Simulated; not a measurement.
# Zr2Ga: a trial structure relaxed, part 2 of 2

Aim: relax Zr2Ga from this start, Hg2Rh type (P4/mmm, No. 123), and see where it ends.

DFT PBE, scalar-relativistic, plane waves, PAW. Earlier steps stand in the parts before.

## 4. Full relaxation

Contents of input.yaml:

```yaml
crystal:
  lattice:
    - [4.4925133683, 0.0, 0.0]
    - [0.0, 4.4925133683, 0.0]
    - [0.0, 0.0, 3.3746115706]
  atoms:
    - { symbol: Zr, position: [0.0, 0.5, 0.5] }
    - { symbol: Zr, position: [0.5, 0.0, 0.5] }
    - { symbol: Ga, position: [0.0, 0.0, 0.0] }
basis:
  ecutwfc: 420
kpoints:
  mp_grid: { grid: [10, 10, 14] }
hamiltonian:
  xc: pbe
scf:
  occupations: { method: gaussian, width: 0.1 }
output:
  forces: true
  stress: true
  eigenvalues: true
  write_density: true
  write_potential: true
  elf: true
  volumetric_format: npy
relax:
  adjacent_minimum: "off"
  f_tol: 0.01
  max_steps: 80
  cell: { stress_tol: 0.05 }
```

Started as:

```
dft run input.yaml --threads 1 --pin off --max-ram 2560MiB --backend cpu --events-out ev --progress --plain --runs-dir out
```

What it wrote, cut to the lines that bear on the results:

```text
Warning: RAYON_NUM_THREADS=1 ignored (pool sized by the plan → 1); use --threads N
[...]
Pseudopotentials: kind: paw
Pseudopotential: Zr, paw, valence charge 12, recommended cutoff 420 eV (normal), Zr.paw
Pseudopotential: Ga, paw, valence charge 13, recommended cutoff 420 eV (normal), Ga.paw
Functional definition: PBE
[...]
Crystal: 3 atoms, lattice volume = 68.109 Å³
Basis set: ecut = 420 eV, 1339 PW (Γ), exchange–correlation on 64×64×48 points (8 copies of the dense FFT grid, shifted against one another)
Bands: 23, of which v1, the nominal top of the filled ones, is band 19 counted from 1 (18 counted from 0)
Symmetry: 16 space group operations
Space group: P4/mmm (ITA 123), of the structure as read, at distance tolerance 4.1e-5 Å
k-points: 168 of 1400
[...]
SCF iter   1: F=—  HF=-12150.771691 eV  |F-HF|=—  |Δ(HF+E_count)|=         —  Δρ=4.12e-3  dr2=1.83e-2  ethr=1.77e-3  ⟨swp⟩=4.6  Hψ=15033  notcnv=0
[...]
  atom   3  Ga    -0.00000000    -0.00000000     0.00000000
[...]
--- Stress (GPa, compression-positive) ---
       -0.012445       0.000000       0.000000
        0.000000      -0.012445       0.000000
        0.000000       0.000000       0.039313
  P = ⅓ Tr σ = 0.0048 GPa (0.048 kbar)
--- Band table (eV; the first three rows and the last of 168) ---
[... band rows left out ...]
[...]
--- Relaxed structure (4 steps of the walk, 4 accepted, 1 SCFs on fresh bases) ---
  F+E_penalty+E_count = -12150.78035991 eV   max|allowed force component| = 4.891e-29 eV/Å   (the final SCF, on the basis selected at the relaxed cell)
  cell:  # Å, volume = 68.5293 Å³
    - [4.430008615309539, -8.474661087759875e-34, 0.0]
    - [-8.474661087759875e-34, 4.430008615309539, 0.0]
    - [0.0, 0.0, 3.4919410037196803]
  atoms:
    - { symbol: Zr, position: [-6.51977683084176e-35, 0.5000000000000001, 0.5000000000000001] }
    - { symbol: Zr, position: [0.5000000000000001, -1.3843361764116083e-35, 0.5000000000000001] }
    - { symbol: Ga, position: [1.0628129354385885e-34, -2.657032338596471e-35, 0.0] }
```

It took 1.8 min on 1 thread of Intel Xeon Platinum 8259CL at 2.50GHz (Skylake/Cascade Lake), shared host; peak memory 0.59 GiB.

Relaxation path:

| step | E - E(step 1) (eV/cell) | largest force component (eV/Å) | pressure (GPa) | volume (Å³) |
| --- | --- | --- | --- | --- |
| 1 | 0.0000 | 0.0000 | 0.45 | 68.11 |
| 2 | -0.0105 | 0.0000 | -0.39 | 68.80 |
| 3 | -0.0122 | 0.0000 | 0.44 | 68.21 |
| 4 | -0.0126 | 0.0000 | 0.00 | 68.53 |
| 5 | -0.0127 | 0.0000 | 0.00 | 68.53 |

Step 1 is the start. Step 5 repeats the geometry before it on a plane-wave basis chosen anew for that cell, so its energy need not be comparable with the rows above.

|  | before | after | change |
| --- | --- | --- | --- |
| a (Å) | 4.493 | 4.430 | -1.4 % |
| b (Å) | 4.493 | 4.430 | -1.4 % |
| c (Å) | 3.375 | 3.492 | +3.5 % |
| volume (Å³/atom) | 22.70 | 22.84 | +0.6 % |
| shortest distance (Å) | 2.809 | 2.820 | +0.4 % |
| space group (0.01 Å) | P4/mmm | P4/mmm | same |

Forces and stress were held to the start's 16 operations: a distortion of lower symmetry was not tested.

Density in a lattice plane of the grid's cell (edges 4.43 and 3.49 Å, at 1.000 of the third edge), which holds Zr and Ga.

Ten even steps from '0' (0.14 e/Å³) to '9' (52.06 e/Å³):
```
541000000000000000000014
110000000000000000000001
000000000000000000000000
000000000000000000000000
000000000000000000000000
000000000000000000000000
000000000000000000000000
000000000000000000000000
000000000000000000000000
000000000000000000000000
000000000000000000000000
000000000000000000000000
000000000000000000000000
110000000000000000000001
541000000000000000000014
962000000000000000000026
```
Columns run along the first of these edges and rows up along the second, over one cell in 24 and 16 even steps from the bottom left corner. Atoms in the plane (fractional): Zr at (0.50, 0.50), Ga at (0.00, 0.00).

ELF in the same plane.

Ten even steps from ' ' (0.03) to '@' (0.81):
```
      ..----++++++==--::::::--==++++++----..    
    ..::--==++==--::::......::::--==++==--::..  
::::::--======--::::::------::::::--======--::::
------======--::::==++######++==::::--======----
======++==--..::==##@@@@@@@@@@##==::..--==++====
++++++++--::..--**@@@@@@%%@@@@@@**--..::--++++++
****++==::....==%%@@%%++--++%%@@%%==....::==++**
****++==::....++%%@@**::  ::**@@%%++....::==++**
****++==::....==%%@@%%++--++%%@@%%==....::==++**
++++++++--::..--**@@@@@@%%@@@@@@**--..::--++++++
======++==--..::==##@@@@@@@@@@##==::..--==++====
------======--::::==++######++==::::--======----
::::::--======--::::::------::::::--======--::::
    ..::--==++==--::::......::::--==++==--::..  
      ..----++++++==--::::::--==++++++----..    
**    ..::--==****++====--====++****==--::..    
```
Columns run along the first of these edges and rows up along the second, over one cell in 24 and 16 even steps from the bottom left corner. Atoms in the plane (fractional): Zr at (0.50, 0.50), Ga at (0.00, 0.00).

Both are smooth fields of the valence electrons: close to the nuclei they are not physical.

Outside the cores ELF peaks at 0.69 between the atoms, 2.1 Å from Zr; 0.57 beside Ga, off the lines to its neighbours, 1.5 Å from Ga.

## 5. Results

This closing draws on all 2 parts. Changes of volume or cell count from the first structure of part 1.

Formation energies count from the elements, computed with the same settings in runs not shown here.

```
                          quantity                                                                      value
                              cell  a = 4.430 Å, b = 4.430 Å, c = 3.492 Å, α = 90.00°, β = 90.00°, γ = 90.00°
                       space group                                                           P4/mmm (No. 123)
                            volume                                                              22.84 Å³/atom
                   gap on the mesh                                                               none (metal)
formation energy from the elements                                                             -0.028 eV/atom
```

**Reading.** The space group stayed P4/mmm, and from the first guess the volume went from 20.23 to 22.84 Å³/atom. With -0.03 eV/atom it lies under the elements, which doesn't yet make it stable against other compounds of them.
